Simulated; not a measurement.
# MgCd2Se3: a closer look at a trial structure, part 4 of 4

This session takes a relaxed cell of MgCd2Se3 and sets out to get the carriers' masses and see how the gap depends on the level of theory.

DFT PBE, scalar-relativistic, plane waves, PAW. The steps go on from the part before.

### 6 The same geometry with PBEsol

Input file input.yaml:

```yaml
crystal:
  lattice:
    - [4.3424622114, 0.0, 0.0]
    - [-2.1712311057, 3.7606825901, 0.0]
    - [0.0, 0.0, 21.1685868]
  atoms:
    - { symbol: Mg, position: [0.6666666667, 0.3333333333, 0.331817] }
    - { symbol: Mg, position: [0.3333333333, 0.6666666667, 0.831817] }
    - { symbol: Cd, position: [0.6666666667, 0.3333333333, 0.998463] }
    - { symbol: Cd, position: [0.6666666667, 0.3333333333, 0.668871] }
    - { symbol: Cd, position: [0.3333333333, 0.6666666667, 0.168871] }
    - { symbol: Cd, position: [0.3333333333, 0.6666666667, 0.498463] }
    - { symbol: Se, position: [0.6666666667, 0.3333333333, 0.125281] }
    - { symbol: Se, position: [0.6666666667, 0.3333333333, 0.454887] }
    - { symbol: Se, position: [0.6666666667, 0.3333333333, 0.795681] }
    - { symbol: Se, position: [0.3333333333, 0.6666666667, 0.295681] }
    - { symbol: Se, position: [0.3333333333, 0.6666666667, 0.625281] }
    - { symbol: Se, position: [0.3333333333, 0.6666666667, 0.954887] }
basis:
  ecutwfc: 420
kpoints:
  mp_grid: { grid: [6, 6, 2] }
  band_path:
    path:
      - [[0.0, 0.0, 0.0], [0.5, 0.0, 0.0], [0.33333333, 0.33333333, 0.0], [0.0, 0.0, 0.0], [0.0, 0.0, 0.5], [0.5, 0.0, 0.5], [0.33333333, 0.33333333, 0.5], [0.0, 0.0, 0.5]]
      - [[0.5, 0.0, 0.5], [0.5, 0.0, 0.0]]
      - [[0.33333333, 0.33333333, 0.5], [0.33333333, 0.33333333, 0.0]]
    npoints: 10
hamiltonian:
  xc: pbesol
scf:
  occupations: { method: gaussian, width: 0.02 }
  n_extra_bands: 30
output:
  forces: true
  stress: true
  eigenvalues: true
  populations: true
  dos: { projected: true, de: 0.02, nscf_kmesh: { grid: [9, 9, 3] } }
  bader: false
  write_density: true
  write_potential: true
  elf: true
  volumetric_format: npy
```

Command:

```sh
$ dft run input.yaml --threads 4 --pin off --max-ram 8192MiB --backend cpu --events-out ev --progress --plain --runs-dir out
```

The program printed:

```text
Warning: RAYON_NUM_THREADS=4 ignored (pool sized by the plan → 4); use --threads N
scf.n_extra_bands = 30 over 98 filled bands (N_el = 196.0): the run solves 128 bands
Engine: dft, x86_64-unknown-linux-gnu
Pseudopotentials: kind: paw
Pseudopotential: Mg, paw, valence charge 10, recommended cutoff 420 eV (normal), Mg.paw
Pseudopotential: Cd, paw, valence charge 20, recommended cutoff 420 eV (normal), Cd.paw
Pseudopotential: Se, paw, valence charge 16, recommended cutoff 420 eV (normal), Se.paw
Functional definition: PBEsol
  exchange = pbesol_x
  correlation = pbesol_c
Crystal: 12 atoms, lattice volume = 345.696 Å³
Basis set: ecut = 420 eV, 6797 PW (Γ), exchange–correlation on 60×60×288 points (8 copies of the dense FFT grid, shifted against one another)
Bands: 128, of which v1, the nominal top of the filled ones, is band 98 counted from 1 (97 counted from 0)
Symmetry: 12 space group operations
Space group: P63mc (ITA 186), of the structure as read, at distance tolerance 7.0e-5 Å
k-points: 14 of 72
Non-local potential: Mg, projectors of the file, l = 0: 3, l = 1: 2, l = 2: 1
Non-local potential: Cd, projectors of the file, l = 0: 3, l = 1: 2, l = 2: 2, l = 3: 1
Non-local potential: Se, projectors of the file, l = 0: 2, l = 1: 2, l = 2: 3, l = 3: 1
PAW form: soft (Blöchl's): semilocal exchange-correlation on the pseudo side does not see the compensation charge
PAW frozen core: Mg, regenerated for the run's functional, and the local potential with it (the file was generated under x = pbe(κ = 0.804, μ = 0.2195149727645171), c = pbe(β = 0.06672455060314922))
PAW frozen core: Cd, regenerated for the run's functional, and the local potential with it (the file was generated under x = pbe(κ = 0.804, μ = 0.2195149727645171), c = pbe(β = 0.06672455060314922))
PAW frozen core: Se, regenerated for the run's functional, and the local potential with it (the file was generated under x = pbe(κ = 0.804, μ = 0.2195149727645171), c = pbe(β = 0.06672455060314922))
PAW one-centre angular grid: Mg, 110 points (default); XC on 64 Gauss nodes
PAW one-centre angular grid: Cd, 590 points (default); XC on 64 Gauss nodes
PAW one-centre angular grid: Se, 590 points (default); XC on 64 Gauss nodes
Initial density: superposition of atomic densities (neutral atoms: chi_scale 0, normalization atom), corrected by the library's trained network
Initial wavefunctions: pseudopotential atomic-orbital guess
Functional: x = pbesol(κ = 0.804, μ = 0.12345679012345678), c = pbesol(β = 0.046)
SCF iter   1: F=—  HF=-69114.883222 eV  |F-HF|=—  |Δ(HF+E_count)|=         —  Δρ=3.74e-3  dr2=7.22e-2  ethr=1.77e-3  ⟨swp⟩=6.1  Hψ=6702  notcnv=0  defer=70
preconditioner: auto → Resta (q_TF=auto, 2.482 Å⁻¹)  ε∞=3.3  [insulator: Δε(μ)=0.834 eV  Ē_g=12.274 eV  σ=0.020 eV  W_gap=1.00  n_scr=94 (ndim 8)  ℏωp=18.7 eV  f_vac=0.193  D(μ)=0.00/eV (n_scr^D=0)  ε∞_Penn≈3.3]
SCF iter   2: F=—  HF=-69114.865060 eV  |F-HF|=—  |Δ(HF+E_count)|=   1.82e-2  Δρ=1.35e-3  dr2=1.06e-2  ethr=3.68e-5  ⟨swp⟩=2.0  Hψ=2719  notcnv=0  defer=341
SCF iter   3: F=—  HF=-69114.863511 eV  |F-HF|=—  |Δ(HF+E_count)|=   1.55e-3  Δρ=5.17e-4  dr2=1.47e-3  ethr=5.43e-6  ⟨swp⟩=2.0  Hψ=1901  notcnv=0  defer=341
SCF iter   4: F=—  HF=-69114.863876 eV  |F-HF|=—  |Δ(HF+E_count)|=   3.65e-4  Δρ=1.62e-4  dr2=1.35e-4  ethr=7.48e-7  ⟨swp⟩=2.0  Hψ=2083  notcnv=0  defer=341
SCF iter   5: F=—  HF=-69114.864046 eV  |F-HF|=—  |Δ(HF+E_count)|=   1.70e-4  Δρ=5.76e-5  dr2=1.63e-5  ethr=6.90e-8  ⟨swp⟩=2.0  Hψ=2571  notcnv=0  defer=341
SCF iter   6: F=—  HF=-69114.864369 eV  |F-HF|=—  |Δ(HF+E_count)|=   3.23e-4  Δρ=2.30e-5  dr2=2.18e-6  ethr=8.30e-9  ⟨swp⟩=2.1  Hψ=2705  notcnv=0  defer=341
SCF iter   7: F=—  HF=-69114.864372 eV  |F-HF|=—  |Δ(HF+E_count)|=   3.38e-6  Δρ=6.64e-6  dr2=2.75e-7  ethr=1.11e-9  ⟨swp⟩=2.0  Hψ=2571  notcnv=0  defer=341
SCF iter   8: F=-69114.864373 eV  HF=-69114.864372 eV  |F-HF|=4.06e-8  |Δ(HF+E_count)|=   4.32e-7  Δρ=2.29e-6  dr2=2.63e-8  ethr=5.10e-11  ⟨swp⟩=15.9  Hψ=13662  notcnv=0
SCF 1 converged in 8 iterations: F = -69114.864373 eV  dr2 = 2.63e-8
NSCF: frozen V_eff on 93 k-points
NSCF: frozen V_eff on 24 k-points
SCF converged after 8 iterations
Free energy (F): -69114.864373 eV
Harris-Foulkes:  -69114.864372 eV  (|F-HF|=4.06e-8)
Internal energy: -69114.864373 eV  (E = F + TS)
E sigma→0 (E₀):  -69114.864373 eV
Fermi energy:    6.295222 eV
--- Per-component energies (eV) ---
  E_band       = -5250.982839
  E_kinetic    = 2879.489999
  E_local      = -35775.919111  (includes V_loc(G=0)·N_el)
  E_nonlocal   = -3218.215788
  E_hartree    = 16656.856734
  E_xc         = -1376.037247
  E_vxc        = -1542.985959  (∫ρ·V_xc dr)
  E_paw        = -27826.184651  (= ΣΔE_a)
  E_vpaw       = -907.061246  (= ΣTr[D̂ρ^β])
  E_aug_tail   = -0.003622  (compensation charges beyond the density's cutoff)
  E_ewald      = -20462.386953
  E_core_change = 7.536266  (= ΣΔE_core)
  E_smearing   = -0.000000  (= −TS)
  E_closure    = 0.000000  (closes the sum)
  Σ components = -69114.864373   (vs F -69114.864373, Δ=0.00e0)
--- Forces (eV/Å), atoms counted from 1 ---
  atom   1  Mg    -0.00000000    -0.00000000    -0.01355845
  atom   2  Mg     0.00000000     0.00000000    -0.01355845
  atom   3  Cd     0.00000000    -0.00000000    -0.00686848
  atom   4  Cd     0.00000000    -0.00000000    -0.00897596
  atom   5  Cd     0.00000000     0.00000000    -0.00897596
  atom   6  Cd    -0.00000000     0.00000000    -0.00686848
  atom   7  Se     0.00000000    -0.00000000     0.01128694
  atom   8  Se     0.00000000    -0.00000000     0.13779560
  atom   9  Se     0.00000000    -0.00000000    -0.11963893
  atom  10  Se     0.00000000     0.00000000    -0.11963893
  atom  11  Se     0.00000000     0.00000000     0.01128694
  atom  12  Se     0.00000000     0.00000000     0.13779560
  max |Σ_I F_I| component: 8.14e-5 eV/Å
--- Stress (GPa, compression-positive) ---
       -2.147355       0.000000       0.000000
        0.000000      -2.147355       0.000000
        0.000000       0.000000      -2.207471
  P = ⅓ Tr σ = -2.1674 GPa (-21.674 kbar)
--- Band table (eV; the first three rows and the last of 14) ---
  k-point 0: bands = ["-95.4685", "-95.4685", "-95.4615", "-95.4615", "-68.8766", "-68.8766", "-56.5680", "-56.5680", "-56.5680", "-56.5680", "-56.5656", "-56.5656", "-56.5603", "-56.5603", "-56.5603", "-56.5603", "-56.5602", "-56.5602", "-40.6726", "-40.6726", "-40.6697", "-40.6697", "-40.6697", "-40.6697", "-40.6651", "-40.6651", "-40.6651", "-40.6651", "-40.5683", "-40.5683", "-40.5683", "-40.5683", "-40.5429", "-40.5429", "-40.5429", "-40.5429", "-40.5374", "-40.5374", "-40.4516", "-40.4516", "-40.4411", "-40.4411", "-40.4411", "-40.4411", "-40.4178", "-40.4178", "-40.4178", "-40.4178", "-35.8219", "-35.8219", "-35.8161", "-35.8161", "-35.8161", "-35.8161", "-6.3706", "-6.3061", "-6.2417", "-6.1345", "-5.9607", "-5.9185", "-1.7760", "-1.7760", "-1.7759", "-1.7759", "-1.7413", "-1.7413", "-1.7411", "-1.7411", "-1.7249", "-1.6845", "-1.4884", "-1.4884", "-1.4880", "-1.4880", "-1.4585", "-1.4585", "-1.4581", "-1.4581", "-1.4572", "-1.3877", "1.8955", "2.3769", "2.8582", "3.9399", "4.5313", "4.8983", "4.8983", "4.9226", "4.9226", "5.4501", "5.4501", "5.5326", "5.5326", "5.7119", "5.7908", "5.7908", "5.8500", "5.8500", "6.7401", "7.8283", "8.0028", "8.2619", "8.7735", "8.8560", "11.4082", "11.8046", "11.8215", "11.8215", "11.8499", "11.8499", "12.0099", "12.0268", "12.0268", "12.1747", "12.3376", "12.3376", "12.5276", "12.5276", "12.8088", "12.8795", "12.8795", "13.4808", "14.6929", "14.6929", "15.1557", "15.1681", "15.1681", "15.3332"]
  k-point 1: bands = ["-95.4685", "-95.4685", "-95.4615", "-95.4615", "-68.8766", "-68.8766", "-56.5680", "-56.5680", "-56.5680", "-56.5680", "-56.5656", "-56.5656", "-56.5603", "-56.5603", "-56.5603", "-56.5603", "-56.5602", "-56.5602", "-40.6726", "-40.6726", "-40.6697", "-40.6697", "-40.6697", "-40.6697", "-40.6651", "-40.6651", "-40.6651", "-40.6651", "-40.5683", "-40.5683", "-40.5683", "-40.5683", "-40.5429", "-40.5429", "-40.5429", "-40.5429", "-40.5374", "-40.5374", "-40.4516", "-40.4516", "-40.4411", "-40.4411", "-40.4411", "-40.4411", "-40.4178", "-40.4178", "-40.4178", "-40.4178", "-35.8219", "-35.8219", "-35.8161", "-35.8161", "-35.8161", "-35.8161", "-6.3477", "-6.3477", "-6.1817", "-6.1817", "-5.9367", "-5.9367", "-1.7759", "-1.7759", "-1.7759", "-1.7759", "-1.7412", "-1.7412", "-1.7412", "-1.7412", "-1.7070", "-1.7070", "-1.4882", "-1.4882", "-1.4882", "-1.4882", "-1.4583", "-1.4583", "-1.4583", "-1.4583", "-1.4204", "-1.4204", "2.0674", "2.0674", "3.3636", "3.3636", "4.9100", "4.9100", "4.9100", "4.9100", "5.1553", "5.1553", "5.4885", "5.4885", "5.4885", "5.4885", "5.8237", "5.8237", "5.8237", "5.8237", "7.2695", "7.2695", "8.1969", "8.1969", "8.8377", "8.8377", "11.6104", "11.6104", "11.8299", "11.8299", "11.8299", "11.8299", "12.0260", "12.0260", "12.1458", "12.1458", "12.1458", "12.1458", "12.7443", "12.7443", "12.7443", "12.7443", "13.1921", "13.1921", "14.8764", "14.8764", "14.8764", "14.8764", "15.1713", "15.1713"]
  k-point 2: bands = ["-95.4685", "-95.4685", "-95.4614", "-95.4614", "-68.8766", "-68.8766", "-56.5681", "-56.5681", "-56.5680", "-56.5680", "-56.5656", "-56.5656", "-56.5603", "-56.5603", "-56.5603", "-56.5603", "-56.5602", "-56.5602", "-40.6726", "-40.6726", "-40.6697", "-40.6697", "-40.6697", "-40.6697", "-40.6651", "-40.6651", "-40.6651", "-40.6651", "-40.5683", "-40.5683", "-40.5683", "-40.5683", "-40.5429", "-40.5429", "-40.5429", "-40.5429", "-40.5374", "-40.5374", "-40.4516", "-40.4516", "-40.4411", "-40.4411", "-40.4411", "-40.4411", "-40.4178", "-40.4178", "-40.4178", "-40.4178", "-35.8219", "-35.8219", "-35.8163", "-35.8163", "-35.8162", "-35.8162", "-6.2911", "-6.2393", "-6.1671", "-6.0831", "-5.9070", "-5.8753", "-1.7471", "-1.7469", "-1.7360", "-1.7311", "-1.7168", "-1.7120", "-1.7076", "-1.7073", "-1.6683", "-1.6354", "-1.5093", "-1.5015", "-1.4890", "-1.4869", "-1.4865", "-1.4837", "-1.4554", "-1.4550", "-1.3816", "-1.3325", "2.0554", "2.4080", "2.8863", "3.5926", "3.9415", "4.1543", "4.3117", "4.5867", "4.6409", "4.7101", "4.7567", "5.1330", "5.1758", "5.2682", "5.3149", "5.5597", "5.5726", "5.6691", "7.9592", "8.5150", "8.8034", "9.1507", "9.5023", "9.6615", "10.9336", "11.0667", "11.1841", "11.3009", "11.5043", "11.8849", "12.1424", "12.1751", "12.2778", "12.3076", "12.4922", "12.6275", "12.7040", "12.8452", "13.0590", "13.1107", "13.2228", "13.4340", "13.8317", "14.4339", "14.4565", "14.8412", "15.0890", "15.7877"]
  k-point 13: bands = ["-95.4685", "-95.4685", "-95.4614", "-95.4614", "-68.8766", "-68.8766", "-56.5682", "-56.5682", "-56.5682", "-56.5682", "-56.5655", "-56.5655", "-56.5604", "-56.5604", "-56.5604", "-56.5604", "-56.5601", "-56.5601", "-40.6725", "-40.6725", "-40.6698", "-40.6698", "-40.6697", "-40.6697", "-40.6651", "-40.6651", "-40.6651", "-40.6651", "-40.5683", "-40.5683", "-40.5683", "-40.5683", "-40.5429", "-40.5429", "-40.5429", "-40.5429", "-40.5373", "-40.5373", "-40.4516", "-40.4516", "-40.4411", "-40.4411", "-40.4410", "-40.4410", "-40.4177", "-40.4177", "-40.4176", "-40.4176", "-35.8218", "-35.8218", "-35.8169", "-35.8169", "-35.8166", "-35.8166", "-5.9938", "-5.9938", "-5.8947", "-5.8947", "-5.7232", "-5.7232", "-1.7008", "-1.7008", "-1.6421", "-1.6421", "-1.6174", "-1.6174", "-1.5334", "-1.5334", "-1.5050", "-1.5050", "-1.5004", "-1.5004", "-1.4935", "-1.4935", "-1.4762", "-1.4762", "-1.1802", "-1.1802", "-1.0971", "-1.0971", "2.0317", "2.0317", "2.2304", "2.2304", "2.8298", "2.8298", "3.1304", "3.1304", "3.6111", "3.6111", "4.2036", "4.2036", "4.2916", "4.2916", "4.3475", "4.3475", "4.8767", "4.8767", "9.5706", "9.5706", "10.1503", "10.1503", "10.2416", "10.2416", "11.1402", "11.1402", "11.4435", "11.4435", "12.0759", "12.0759", "12.3794", "12.3794", "12.3912", "12.3912", "12.7491", "12.7491", "14.0660", "14.0660", "14.1676", "14.1676", "14.2103", "14.2103", "14.6064", "14.6064", "14.8025", "14.8025", "15.7391", "15.7391"]
--- Löwdin populations: 12 sites ---
  site symbol       q [e]
     0     Mg      8.6099
     1     Mg      8.6099
     2     Cd     18.7896
     3     Cd     18.7941
     4     Cd     18.7941
     5     Cd     18.7896
     6     Se     17.0204
     7     Se     17.0763
     8     Se     17.1925
     9     Se     17.1925
    10     Se     17.0204
    11     Se     17.0763
  spilling = 0.005277 (of n_electrons = 196.000000)
```

Wall time 34 s (4 threads of AMD EPYC 9R45 (Zen 5), shared host); peak memory 2.8 GiB.

Per atom:

```tsv
atom	Löwdin electrons
Mg1	8.61
Mg2	8.61
Cd3	18.79
Cd4	18.79
Cd5	18.79
Cd6	18.79
Se7	17.02
Se8	17.08
Se9	17.19
Se10	17.19
Se11	17.02
Se12	17.08
```

The Löwdin counts miss 1.03 of the 196 electrons, which the atomic orbitals do not span, so they are no charges.

bands.tsv at the labelled points (eV, zero at the valence-band top; the bands nearest the gap):

```tsv
point	band 95	band 96	band 97	band 98	band 99	band 100	band 101	band 102
Γ	-0.06	-0.06	0.00	0.00	0.89	1.98	2.15	2.41
M	-1.04	-0.90	-0.86	-0.67	2.57	3.00	3.18	3.31
K	-1.22	-1.22	-1.10	-1.10	3.82	3.82	4.09	4.23
Γ	-0.06	-0.06	0.00	0.00	0.89	1.98	2.15	2.41
A	-0.03	-0.03	-0.03	-0.03	1.42	1.42	2.35	2.35
L	-1.09	-1.09	-0.74	-0.74	2.83	2.83	3.18	3.18
H	-1.50	-1.50	-0.97	-0.97	3.72	3.72	4.30	4.30
A	-0.03	-0.03	-0.03	-0.03	1.42	1.42	2.35	2.35
L	-1.09	-1.09	-0.74	-0.74	2.83	2.83	3.18	3.18
M	-1.04	-0.90	-0.86	-0.67	2.57	3.00	3.18	3.31
H	-1.50	-1.50	-0.97	-0.97	3.72	3.72	4.30	4.30
K	-1.22	-1.22	-1.10	-1.10	3.82	3.82	4.09	4.23
```

Highest filled and lowest empty level along the path:

```
distance (1/Å)  highest filled (eV)  lowest empty (eV)
          0.00                 0.00               0.89
          0.33                -0.25               2.37
          0.67                -0.61               2.65
          0.93                -0.77               2.69
          1.12                -0.93               3.29
          1.32                -1.10               3.82
          1.70                -0.72               3.21
          2.09                -0.11               1.68
          2.31                 0.00               0.92
          2.37                -0.01               1.13
          2.43                -0.03               1.42
          2.76                -0.29               2.51
          3.10                -0.68               2.88
          3.36                -0.84               2.94
          3.56                -1.01               3.48
          3.75                -0.97               3.72
          4.13                -0.75               3.36
          4.52                -0.14               1.97
          4.73                -0.73               2.78
          4.79                -0.69               2.64
          4.85                -0.67               2.58
          4.89                -0.98               3.73
          4.95                -1.04               3.78
          5.01                -1.10               3.82
```

Counts of states by energy window (eV from the valence-band top), total and by projection:

```csv
from,to,total,Cd 5s,Cd 4d,Se 4p
-7,-6,0.78,0.00,0.72,0.01
-6,-5,0.00,0.00,0.00,0.00
-5,-4,0.01,0.00,0.00,0.01
-4,-3,8.57,2.06,0.15,5.60
-3,-2,5.95,0.36,0.13,4.83
-2,-1,13.01,0.15,0.30,11.94
-1,0,8.45,0.03,0.32,7.80
0,1,0.00,0.00,0.00,0.00
1,2,0.16,0.08,0.00,0.04
2,3,1.89,0.87,0.01,0.49
3,4,6.96,2.28,0.01,1.54
4,5,5.45,0.50,0.01,0.62
5,6,8.88,0.42,0.01,0.74
```

Below -7 eV lie 159 or so more states.

Density in a lattice plane of the grid's cell (edges 4.34 and 21.17 Å, at 0.333 of the third edge), which holds Mg and Cd and Se.

Values in e/Å³, 12 rows by 6 columns:
```
 0.08  0.11  0.08  0.04  0.05  0.04
 0.12  0.05  0.12  0.46  1.06  0.46
 0.06  0.02  0.06  0.32  0.67  0.32
 0.15  0.12  0.16  2.85 23.66  3.13
 0.07  0.10  0.07  0.03  0.03  0.03
 0.14  0.18  0.15  0.31  0.57  0.32
 0.07  0.03  0.08  0.44  1.14  0.44
 0.12  0.14  0.12  0.47 26.01  0.65
 0.06  0.09  0.06  0.03  0.02  0.03
 0.15  0.18  0.16  0.38  0.79  0.38
 0.07  0.02  0.07  0.37  0.80  0.37
 0.14  0.11  0.15  2.96 24.62  3.25
```
Columns run along the first of these edges and rows up along the second, over one cell in 6 and 12 even steps from the bottom left corner. Atoms in the plane (fractional): Mg at (0.67, 0.33), Cd at (0.67, 1.00), Cd at (0.67, 0.67), Se at (0.67, 0.13), Se at (0.67, 0.45), Se at (0.67, 0.80).

ELF in the same plane.

Ten even steps from '0' (0.02) to '9' (0.89):
```
575121
141000
303777
817818
303787
101242
363373
464111
010000
212887
515818
101898
343040
787020
343000
111232
313868
404878
000111
242494
```
Columns run along the first of these edges and rows up along the second, over one cell in 6 and 20 even steps from the bottom left corner. Atoms in the plane (fractional): Mg at (0.67, 0.33), Cd at (0.67, 1.00), Cd at (0.67, 0.67), Se at (0.67, 0.13), Se at (0.67, 0.45), Se at (0.67, 0.80).

Both are smooth fields of the valence electrons: close to the nuclei they are not physical.

Maxima of ELF outside the ion cores: 0.87 on the Se–Mg line, 1.2 Å from Se; 0.82 in the shell around Se, 0.8 Å from Se.

### 7 The levels side by side

```tsv
level	gap (eV)	pressure (GPa)	CPU time	against the first
PBE	1.01	0.0	2.4 min	× 1
r2SCAN	1.52	-1.3	3.2 min	× 1.4
PBEsol	0.89	-2.2	2.3 min	× 0.96
```

All at the geometry relaxed with the first.

### 8 What came out

This closing draws on all 4 parts.

| quantity | value |
| --- | --- |
| gap over the zone | 1.01 eV, direct |
| valence top, conduction bottom (fractional k) | (0.000, 0.000, 0.000), (0.000, 0.000, 0.000) |
| hole masses | 0.11 to 2.91 m0 along the directions sampled |
| electron masses | 0.10 to 0.11 m0 along the directions sampled |
| gap (r2SCAN) | 1.52 eV, direct on the path |
| gap (PBEsol) | 0.89 eV, direct on the path |

In words: Electron masses come out at 0.10 and hole masses at 0.11 to 2.91 m0. These cover the sampled directions only. The gap runs from 0.89 eV with PBEsol to 1.52 eV with r2SCAN. At this fixed cell PBEsol gives -2.2 GPa, so it would relax to a smaller volume.
